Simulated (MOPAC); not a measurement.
**CHI2 (SMILES I[CH]I): RM1**

Aim: the vertical ionisation energy of CHI2 at RM1, from 2 runs. 

The results are computed with MOPAC 23.2.5.

12 further runs of the same task are left out: 12 set aside as unsound or not needed.

## (1) The molecule

CHI2: 4 atoms, total charge 0, spin state doublet. As SMILES, `I[CH]I`. Geometry: optimised at RM1.

Bond lengths: I1–C2 1.955 Å, C2–I3 1.955 Å, C2–H4 1.072 Å. Angles: I1–C2–I3 113.5°, I1–C2–H4 123.2°, I3–C2–H4 123.2°.

## (2) The harmonic vibrations at RM1

Input file mol.mop:

```
RM1 FORCE DOUBLET THERMO AUX(PRECISION=6) T=10M THREADS=1
RM1 frequencies

I     -1.628729 1     0.156049 1    -0.723755 1
C      0.189511 1     0.244991 1    -0.011024 1
I      0.814467 1    -1.445641 1     0.746000 1
H      0.786401 1     1.135142 1    -0.033160 1
```

Command:

```console
$ mopac mol.mop
```

mol.out:

```text
MOPAC v23.2.5
RM1 CALCULATION RESULTS
[...]
           Empirical Formula: C H I2  =     4 atoms
      MOLECULAR POINT GROUP   :   C2v
[...]
 DIPOLE           X         Y         Z       TOTAL
 POINT-CHG.    -0.641     0.978    -0.000     1.169
 HYBRID         0.959    -1.463    -0.000     1.749
 SUM            0.318    -0.486    -0.000     0.580
          GRADIENT NORM =   0.00621
[...]
          ZERO POINT ENERGY       9.346 KCAL/MOL
[...]
 FREQUENCY            81.68         I 1 -- C 2         +34.0% (316.3%)     28.7%
[...]
 FREQUENCY           597.73         C 2 -- H 4         +88.7% ( 99.7%)      0.0%
[...]
 FREQUENCY           660.65         C 2 -- I 3         +42.3% (146.6%)     48.1%
[...]
 FREQUENCY           891.96         C 2 -- I 3         +33.7% ( 94.7%)     78.7%
[...]
 FREQUENCY          1086.10         C 2 -- H 4         +90.2% ( 99.9%)      0.0%
[...]
 FREQUENCY          3219.35         C 2 -- H 4         +98.5% (100.0%)    100.0%
[...]
   TEMP. (K)   PARTITION FUNCTION   H.O.F.    ENTHALPY  HEAT CAPACITY ENTROPY
                                   KCAL/MOL   CAL/MOLE    CAL/K/MOL  CAL/K/MOL
 298.00  VIB.     0.3454D+01                   716.5458     4.7055     4.8677
         ROT.     0.1100D+06                   888.2803     2.9808    26.0483
         INT.     0.3799D+06                  1604.8261     7.6864    30.9160
         TRA.     0.4214D+28                  1480.4672     4.9680    42.6413
         TOT.                       62.098    3085.2932    12.6544    73.5573
 200.00  VIB.     0.2306D+01                   337.4188     3.0207     3.3474
         ROT.     0.6047D+05                   596.1613     2.9808    24.8597
[...]
           FORCE CONSTANT IN CARTESIAN COORDINATES (Millidynes/A)
    ATOM   CHEMICAL       X               Y               Z
   NUMBER   SYMBOL  FORCE CONSTANT  FORCE CONSTANT  FORCE CONSTANT
      1       I        4.294096        0.146882        0.043687
      2       C        6.180931        7.082237        0.633210
      3       I        0.713737        3.727241        0.043687
      4       H        2.194896        4.212369        0.159504
[...]
 * JOB ENDED NORMALLY *
[...]
```

It took 0.08 s on 1 thread of Arm Neoverse V2, shared host.

## (3) The singlet cation: a single-point energy at RM1

Input file job.mop:

```
CHARGE=1 1SCF DISP RM1 AUX(PRECISION=6) THREADS=1
RM1 energy

I     -1.628729 +1     0.156049 +1    -0.723755 +1
C      0.189511 +1     0.244991 +1    -0.011024 +1
I      0.814467 +1    -1.445641 +1     0.746000 +1
H      0.786401 +1     1.135142 +1    -0.033160 +1
```

Command:

```console
$ mopac job.mop
```

job.out, cut to the lines that bear on the results:

```text
MOPAC v23.2.5
RM1 CALCULATION RESULTS
[...]
           Empirical Formula: C H I2  =     4 atoms
      MOLECULAR POINT GROUP   :   C2v
[...]
     SCF FIELD WAS ACHIEVED
[...]
                              SUM =        261.32249 KCAL/MOL = FINAL HEAT OF FORMATION
          TOTAL ENERGY            =       -627.36555 EV
          ELECTRONIC ENERGY       =      -1332.25366 EV
          CORE-CORE REPULSION     =        704.88811 EV
          COSMO AREA              =        118.64 SQUARE ANGSTROMS
          COSMO VOLUME            =        109.03 CUBIC ANGSTROMS
          IONIZATION POTENTIAL    =         14.412688 EV
          HOMO LUMO ENERGIES (EV) =        -14.413 -7.716
          NO. OF FILLED LEVELS    =          9
          MOLECULAR WEIGHT        =        266.8279         POINT GROUP:  C2v
[...]
                             CARTESIAN COORDINATES
   1    I       -1.628729000     0.156049000    -0.723755000
   2    C        0.189511000     0.244991000    -0.011024000
   3    I        0.814467000    -1.445641000     0.746000000
   4    H        0.786401000     1.135142000    -0.033160000
           Empirical Formula: C H I2  =     4 atoms
      MOLECULAR POINT GROUP   :   C2v
[...]
              NET ATOMIC CHARGES AND DIPOLE CONTRIBUTIONS
  ATOM NO.   TYPE          CHARGE      No. of ELECS.   s-Pop       p-Pop
    1          I           0.701078        6.2989     1.96646     4.33246
    2          C          -0.611353        4.6114     1.41432     3.19703
    3          I           0.701075        6.2989     1.96646     4.33246
    4          H           0.209200        0.7908     0.79080
 DIPOLE           X         Y         Z       TOTAL
 POINT-CHG.    -0.703    -1.049     0.026     1.263
 HYBRID         1.065     1.589    -0.040     1.913
 SUM            0.362     0.540    -0.013     0.650
[...]
 * JOB ENDED NORMALLY *
[...]
```

Wall time 0.02 s (1 thread of Arm Neoverse V2, shared host).

## (4) Results

Level: RM1.

| quantity | value |
| --- | --- |
| run 2, RM1: heat of formation | 62.1 kcal/mol |
| run 2, RM1: lowest harmonic wavenumber | 82 cm⁻¹ |
| run 2, RM1: highest harmonic wavenumber | 3219 cm⁻¹ |
| run 2, RM1: zero-point energy | 39.1 kJ/mol |
| singlet cation: total energy | -23.05526 Eh |
| singlet cation: HOMO energy | -14.41 eV |
| singlet cation: LUMO energy | -7.72 eV |
| singlet cation: HOMO–LUMO gap | 6.70 eV |
| singlet cation: heat of formation | 261.3 kcal/mol |
| vertical ionisation energy (to the singlet cation) | 8.639 eV |

Removing an electron at fixed nuclei costs 8.64 eV (199 kcal/mol). Only the singlet of the ionised species was computed; a triplet could lie lower. All 6 modes (run 2, RM1) are real, so the shape is a minimum at this level.
